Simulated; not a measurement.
# interstitial Al in Si: molecular dynamics, part 2 of 3

The plan is to see whether the interstitial stays in its void or moves on. The start is relaxed first. Runs: 180 steps of 3 fs at constant energy, with velocities drawn for 1200 K; 140 steps of 2 fs under a Nosé-Hoover thermostat at 840 K. The host cell (diamond) has 16 atoms; the extra atom is the last.

DFT PBE, plane waves, PAW, scalar-relativistic, collinear spin. The steps go on from the part before.

## (4) Run 1

180 steps of 3 fs at constant energy, with velocities drawn for 1200 K, from the relaxed start.

File input.yaml:

```yaml
crystal:
  lattice:
    - [0.0, 5.43, 5.43]
    - [5.43, 0.0, 5.43]
    - [5.43, 5.43, 0.0]
  atoms:
    - { symbol: Si, position: [-0.00660781, -0.00215923, -0.00225947] }
    - { symbol: Si, position: [0.12357329, 0.12016549, 0.12001367] }
    - { symbol: Si, position: [0.00116233, -0.0172406, 0.50119308] }
    - { symbol: Si, position: [0.12294716, 0.11977772, 0.62296911] }
    - { symbol: Si, position: [0.00116982, 0.50134268, -0.01737186] }
    - { symbol: Si, position: [0.12294984, 0.62307264, 0.11968912] }
    - { symbol: Si, position: [2.36e-05, 0.50013939, 0.50004457] }
    - { symbol: Si, position: [0.12065591, 0.62081283, 0.62068387] }
    - { symbol: Si, position: [0.49831631, -0.00152637, -0.0016551] }
    - { symbol: Si, position: [0.62208421, 0.12222268, 0.12210952] }
    - { symbol: Si, position: [0.49771789, -0.00216023, 0.493418] }
    - { symbol: Si, position: [0.6199833, 0.12016791, 0.62360218] }
    - { symbol: Si, position: [0.49771402, 0.49353337, -0.00226374] }
    - { symbol: Si, position: [0.61999495, 0.62373225, 0.12002805] }
    - { symbol: Si, position: [0.48259967, 0.50134428, 0.50120245] }
    - { symbol: Si, position: [0.6196695, 0.62307311, 0.6229728] }
    - { symbol: Al, position: [0.870559, 0.37072228, 0.37058815] }
magnetization:
  spin_polarized: true
basis:
  ecutwfc: 420.0
kpoints:
  mp_grid: { grid: [2, 2, 2] }
hamiltonian:
  xc: pbe
  pseudopotentials: { kind: paw, paw: { folder: soft_1 } }
scf:
  occupations: { method: fermi_dirac, width: 0.05 }
  lower_state_search: "off"
md:
  timestep: 3.0
  n_steps: 180
  ensemble: nve
  temperature: 1200.0
  initial_velocities: maxwell_boltzmann
  seed: 979020
```

Launch:

```sh
$ dft run input.yaml --threads 1 --pin off --max-ram 3072MiB --backend cpu --events-out ev --progress --plain --runs-dir out
```

What it wrote (excerpt; [...] marks lines left out):

```text
Warning: md: disabling space-group detection — thermal motion breaks the input geometry's symmetry, so no spatial operation reduces the k-mesh or symmetrises the density; time reversal is kept, so that k and −k are solved as one point where they differ and the mesh holds both, and exact [...]
Warning: RAYON_NUM_THREADS=1 ignored (pool sized by the plan → 1); use --threads N
[...]
Pseudopotentials: kind: paw
Pseudopotential: Si, paw, valence charge 4, recommended cutoff 420 eV (normal), <dir>
Pseudopotential: Al, paw, valence charge 3, recommended cutoff 420 eV (normal), <dir>
Functional definition: PBE
[...]
spin=Collinear: Resta preconditioning applied to the charge; magnetization (m = ρ↑ − ρ↓) channel mixes plain (no charge-response kernel on spin).
[...]
md step     0: t =     0.00 fs  T =  1200.0 K  F+E_penalty+E_count = -10706.64232466 eV  E_kin = 2.481792 eV  conserved = -10704.16053268 eV  (10 SCF iters)
[...]
md step     3: t =     9.00 fs  T =   849.6 K  F+E_penalty+E_count = -10705.90632223 eV  E_kin = 1.757146 eV  conserved = -10704.14917667 eV  (6 SCF iters)
md step     4: t =    12.00 fs  T =   667.4 K  F+E_penalty+E_count = -10705.52341998 eV  E_kin = 1.380204 eV  conserved = -10704.14321637 eV  (6 SCF iters)
```

## (5) More of the same log: dynamics from the start

The log, continued (excerpt; [...] marks lines left out):

```text
md step     5: t =    15.00 fs  T =   523.9 K  F+E_penalty+E_count = -10705.22285710 eV  E_kin = 1.083411 eV  conserved = -10704.13944657 eV  (6 SCF iters)
[...]
md step    18: t =    54.00 fs  T =   486.2 K  F+E_penalty+E_count = -10705.15202459 eV  E_kin = 1.005641 eV  conserved = -10704.14638372 eV  (6 SCF iters)
[...]
  atom   4  Si     0.97403356     1.12696031    -0.08198798
  atom   5  Si    -0.23459458     0.15696115    -0.97619260
  atom   6  Si    -0.53237881     1.19657122    -0.09133934
  atom   7  Si    -0.76297743    -1.15368970    -0.97252822
  atom   8  Si     0.16194149    -0.19862345     0.89102067
[...]
--- MD trajectory: 180 steps, t = 0.0 → 540.0 fs ---
  final state: T = 719.2 K   F+E_penalty+E_count = -10705.63923561 eV   E_kin = 1.487360 eV
  conserved energy: peak-to-peak 2.146e-2 eV (1.262e-3 eV/atom) over 540.0 fs
```

Wall time 20 min (1 thread of Arm Neoverse V1, shared host); peak memory 0.62 GiB.

## (6) What the atoms did

The trajectory, every 7 steps (energies from step 0); msd is the mean square displacement from the start, the centre of mass held:

| time (fs) | T (K) | potential energy change (meV/atom) | total energy change (meV/atom) | msd Si (Å²) | msd Al (Å²) |
| --- | --- | --- | --- | --- | --- |
| 0.0 | 1200 | 0.0 | 0.00 | 0.000 | 0.000 |
| 21.0 | 440 | 93.6 | 1.12 | 0.025 | 0.035 |
| 42.0 | 617 | 71.6 | 0.68 | 0.053 | 0.015 |
| 63.0 | 480 | 88.3 | 0.66 | 0.080 | 0.006 |
| 84.0 | 392 | 99.2 | 0.87 | 0.091 | 0.024 |
| 105.0 | 579 | 76.2 | 0.65 | 0.080 | 0.064 |
| 126.0 | 504 | 85.6 | 0.87 | 0.068 | 0.019 |
| 147.0 | 796 | 49.7 | 0.54 | 0.049 | 0.019 |
| 168.0 | 525 | 83.0 | 0.83 | 0.047 | 0.080 |
| 189.0 | 568 | 77.5 | 0.66 | 0.048 | 0.050 |
| 210.0 | 616 | 71.7 | 0.63 | 0.045 | 0.019 |
| 231.0 | 546 | 80.5 | 0.86 | 0.041 | 0.008 |
| 252.0 | 678 | 64.2 | 0.64 | 0.038 | 0.002 |
| 273.0 | 570 | 77.5 | 0.83 | 0.043 | 0.003 |
| 294.0 | 735 | 57.1 | 0.61 | 0.050 | 0.031 |
| 315.0 | 459 | 91.0 | 0.77 | 0.064 | 0.180 |
| 336.0 | 530 | 82.2 | 0.67 | 0.075 | 0.154 |
| 357.0 | 434 | 94.1 | 0.85 | 0.086 | 0.020 |
| 378.0 | 456 | 91.3 | 0.80 | 0.075 | 0.006 |
| 399.0 | 643 | 68.5 | 0.72 | 0.049 | 0.003 |
| 420.0 | 611 | 72.3 | 0.65 | 0.030 | 0.007 |
| 441.0 | 852 | 42.7 | 0.36 | 0.017 | 0.002 |
| 462.0 | 490 | 87.3 | 0.92 | 0.027 | 0.025 |
| 483.0 | 618 | 71.5 | 0.68 | 0.034 | 0.045 |
| 504.0 | 513 | 84.5 | 0.83 | 0.047 | 0.003 |
| 525.0 | 497 | 86.3 | 0.80 | 0.049 | 0.014 |
| 540.0 | 719 | 59.0 | 0.51 | 0.045 | 0.010 |

time (fs), T (K) and a bar:
```
      0.0       1200 ##############################
     24.0        485 ##
     48.0        526 ####
     69.0        435 
     93.0        527 ####
    117.0        472 #
    141.0        787 ##############
    165.0        542 ####
    189.0        568 #####
    210.0        616 #######
    234.0        574 #####
    258.0        605 #######
    282.0        706 ###########
    306.0        588 ######
    330.0        444 
    351.0        525 ####
    375.0        438 
    399.0        643 ########
    423.0        575 ######
    447.0        893 ##################
    471.0        477 ##
    492.0        668 #########
    516.0        472 #
    540.0        719 ###########
```

Pair distribution over the second half of the run:

| r (Å) | g Si–Si | g Si–Al |
| --- | --- | --- |
| 0.68 | 0.00 | 0.00 |
| 0.84 | 0.00 | 0.00 |
| 1.00 | 0.00 | 0.00 |
| 1.16 | 0.00 | 0.00 |
| 1.32 | 0.00 | 0.00 |
| 1.48 | 0.00 | 0.00 |
| 1.64 | 0.00 | 0.00 |
| 1.80 | 0.00 | 0.00 |
| 1.96 | 0.00 | 0.00 |
| 2.12 | 0.31 | 0.05 |
| 2.28 | 3.71 | 1.26 |
| 2.44 | 3.11 | 4.53 |
| 2.60 | 0.48 | 3.44 |
| 2.76 | 0.01 | 3.63 |
| 2.92 | 0.00 | 1.27 |
| 3.08 | 0.00 | 0.26 |

First peaks of g(r) that rise above 1 (not always the tallest), and, where a minimum follows, the mean number of second-named atoms round a first-named one up to the next minimum:

| pair | peak (Å) | height | minimum (Å) | neighbours |
| --- | --- | --- | --- | --- |
| Si–Si | 2.36 | 4.4 | 2.84 | 4.0 |
| Si–Al | 2.44 | 4.5 | - | - |

Maxima of the velocity power spectrum (cm⁻¹, relative height; resolution about 120 cm⁻¹): 110 (80), 360 (82), 460 (100).

## (7) Frames from the trajectory

Extended XYZ, with forces in eV/Å:

```xyz
17
Lattice="0.000 5.430 5.430 5.430 0.000 5.430 5.430 5.430 0.000" Properties=species:S:1:pos:R:3:forces:R:3 pbc="T T T" time_fs=90.0 T=478 dE=1.5072
Si    0.319    0.058   -0.214   -0.496    0.398    0.820
Si    1.029    1.410    1.594    1.040   -0.464   -0.870
Si    2.386    2.709    0.018    1.118   -0.449    0.419
Si    4.403    3.944    0.953   -1.796    0.428    0.631
Si    2.538    0.087    2.959    1.123    0.922   -0.660
Si    4.322    1.491    4.077   -0.950   -0.530   -0.144
Si    5.550    2.744    2.567    0.817   -0.371   -0.085
Si    6.793    4.048    4.026   -1.715   -0.390    0.192
Si   -0.289    2.825    2.834    0.672    0.680    0.655
Si    1.562    4.028    3.993   -0.830   -1.792    0.209
Si    2.874    5.166    2.595    0.621    0.336   -1.787
Si    3.809    6.739    4.001   -0.029    0.356    0.620
Si    2.706    2.499    5.440   -0.060    0.920    0.170
Si    3.851    4.119    6.835   -0.243   -0.238   -0.524
Si    5.284    5.348    5.244   -0.027   -0.237    0.591
Si    6.752    6.490    6.739    0.176    0.246   -0.042
Al    3.836    6.727    6.784    0.579    0.186   -0.194
17
Lattice="0.000 5.430 5.430 5.430 0.000 5.430 5.430 5.430 0.000" Properties=species:S:1:pos:R:3:forces:R:3 pbc="T T T" time_fs=180.0 T=566 dE=1.3226
Si    0.054    0.040    0.028   -1.022   -1.245    0.029
Si    1.441    1.253    1.276   -0.067    1.182    0.190
Si    2.614    2.767   -0.189   -0.296    0.854    0.093
Si    4.043    4.140    1.396    0.086   -0.295   -0.197
Si    2.618    0.011    2.794    0.528   -0.882    0.511
Si    4.222    1.301    4.035   -0.813    1.063   -0.174
Si    5.616    2.712    2.683   -0.381   -1.428   -1.818
Si    6.565    4.112    3.988    1.447    0.751    1.239
Si    0.064    2.495    2.702   -0.383    0.467    0.411
Si    1.182    4.061    4.065    1.176   -0.234   -0.720
Si    2.608    5.444    2.709   -0.609   -0.305   -0.237
Si    4.014    6.704    4.077    0.005   -0.059   -0.431
Si    2.837    2.863    5.220   -0.883   -1.422    0.343
Si    3.908    3.827    7.021    0.208    0.762   -0.512
Si    5.140    5.153    5.399    0.143    0.476    1.091
Si    6.827    6.574    6.425   -0.084    0.939    0.433
Al    3.977    6.988    6.817    0.944   -0.623   -0.252
17
Lattice="0.000 5.430 5.430 5.430 0.000 5.430 5.430 5.430 0.000" Properties=species:S:1:pos:R:3:forces:R:3 pbc="T T T" time_fs=270.0 T=539 dE=1.3820
Si   -0.188   -0.105    0.023    0.086   -0.229   -0.967
Si    1.318    1.188    1.125    0.117    1.557    0.717
Si    2.815    2.722   -0.147   -0.278   -0.059    1.202
Si    3.941    4.184    1.554    0.654   -1.639   -1.522
Si    2.643   -0.123    2.555    0.352   -0.547   -0.254
Si    3.996    1.261    3.961   -0.827   -0.364    1.149
Si    5.268    2.845    2.954    1.037    0.609   -0.339
Si    7.019    4.065    4.024   -1.946   -0.066    0.204
Si    0.002    2.624    2.651    0.315   -0.463   -1.409
Si    1.170    3.967    4.053    0.733    0.845    0.263
Si    2.609    5.394    2.788   -1.640    1.529    1.250
Si    4.170    6.736    4.042   -0.951   -0.425   -0.894
Si    2.673    2.723    5.290   -0.739   -0.837    0.796
Si    4.177    3.962    6.571   -0.546    0.016    0.604
Si    5.504    5.375    5.284    1.331   -0.131    0.524
Si    6.602    6.921    6.971    1.342   -0.403   -1.233
Al    4.012    6.693    6.746    0.959    0.607   -0.093
17
Lattice="0.000 5.430 5.430 5.430 0.000 5.430 5.430 5.430 0.000" Properties=species:S:1:pos:R:3:forces:R:3 pbc="T T T" time_fs=360.0 T=404 dE=1.6607
Si   -0.162   -0.140   -0.108    1.496    1.659   -0.906
Si    1.167    1.303    1.333   -0.423   -0.432   -0.241
Si    2.626    2.529   -0.015   -0.427    1.233   -0.897
Si    4.079    4.022    1.206   -1.370   -1.540    1.442
Si    2.574   -0.190    2.526   -0.114    0.177    0.051
Si    3.770    1.210    4.053   -0.042   -1.118    0.174
Si    5.044    2.803    3.055    1.009    0.413   -1.290
Si    6.805    3.979    3.979    0.097   -0.863    0.337
Si   -0.169    2.820    2.570    0.809    0.312   -0.005
Si    1.337    4.036    4.002   -0.793   -0.831    0.170
Si    2.905    5.170    2.838   -0.211    1.669   -0.512
Si    4.197    6.799    4.057   -0.980   -0.224   -0.792
Si    2.611    2.643    5.393   -0.299    0.799    0.985
Si    4.206    4.273    6.424   -0.640   -2.062    0.042
Si    5.774    5.584    5.196    0.634    0.249    1.314
Si    6.852    6.925    7.207    0.018   -0.325   -0.564
Al    4.118    6.664    6.728    1.236    0.885    0.693
17
Lattice="0.000 5.430 5.430 5.430 0.000 5.430 5.430 5.430 0.000" Properties=species:S:1:pos:R:3:forces:R:3 pbc="T T T" time_fs=450.0 T=830 dE=0.7727
Si   -0.111   -0.055   -0.132    0.104   -0.196    1.000
Si    1.339    1.258    1.264    0.130   -0.073   -0.520
Si    2.625    2.791   -0.171   -0.055   -1.033    0.154
Si    3.934    4.034    1.307    0.480    0.824    0.478
Si    2.696   -0.192    2.657   -0.903    0.621    0.332
Si    3.961    1.273    3.986   -0.242   -0.097    0.393
Si    5.324    2.722    2.822    0.915    0.482   -0.863
Si    6.700    4.104    4.006   -0.266   -0.100    0.156
Si    0.140    2.601    2.729   -0.880   -0.128    0.232
Si    1.313    4.119    4.013    0.739   -0.018   -0.169
Si    2.754    5.544    2.781   -1.787   -1.462   -1.873
Si    4.098    6.638    4.101    1.108    1.942    0.524
Si    2.708    2.735    5.285   -0.231    0.284    0.818
Si    4.101    3.955    6.863    0.042   -1.318   -0.714
Si    5.374    5.265    5.477    1.017    0.205   -0.254
Si    6.763    6.828    6.691    0.011   -0.084    0.729
Al    4.014    6.815    6.769   -0.183    0.151   -0.421
17
Lattice="0.000 5.430 5.430 5.430 0.000 5.430 5.430 5.430 0.000" Properties=species:S:1:pos:R:3:forces:R:3 pbc="T T T" time_fs=540.0 T=719 dE=1.0031
Si    0.106    0.030   -0.113   -0.539   -1.476    1.151
Si    1.385    1.327    1.283    0.067    0.755    0.879
Si    2.696    2.817   -0.123   -0.293   -1.089    0.024
Si    3.930    4.098    1.332    0.974    1.127   -0.082
Si    2.710    0.025    2.945   -0.235    0.157   -0.976
Si    4.301    1.389    4.019   -0.532    1.197   -0.091
Si    5.585    2.886    2.583   -0.763   -1.154   -0.973
Si    6.741    4.102    4.013    0.162   -0.199    0.891
Si   -0.057    2.636    2.781    0.530   -0.714   -0.157
Si    1.379    3.976    4.082   -0.076    0.153   -0.362
Si    2.470    5.498    2.654   -0.212   -1.310   -0.779
Si    3.900    6.622    3.975    0.923    0.972    0.839
Si    2.793    2.672    5.419   -0.557   -0.828   -0.794
Si    3.896    3.905    6.967    0.333    0.839    0.344
Si    5.204    5.105    5.348   -0.304    0.332   -0.134
Si    6.635    6.621    6.451    0.587    0.762    0.694
Al    4.058    6.722    6.831   -0.064    0.475   -0.473
```

Reading of run 1. The temperature starts at 1200 K and averages 577 K in the second half, where it ranges from 394 to 901 K. About half is expected from a start at a minimum: kinetic energy passes into potential energy until both shares match. The total energy strays from its start by at most 1.26 meV/atom, 1.8 % of the mean kinetic energy, which is good for a step of 3 fs. No atom gets farther than 0.57 Å from its start, with the drift of the whole removed, against a typical distance of 2.3 Å between sites at the start. The interstitial Al17 strays up to 0.49 Å from where this run began and ends 0.10 Å from it (the host's drift taken out), so it has kept its site.

(Continued in part 3 of 3.)
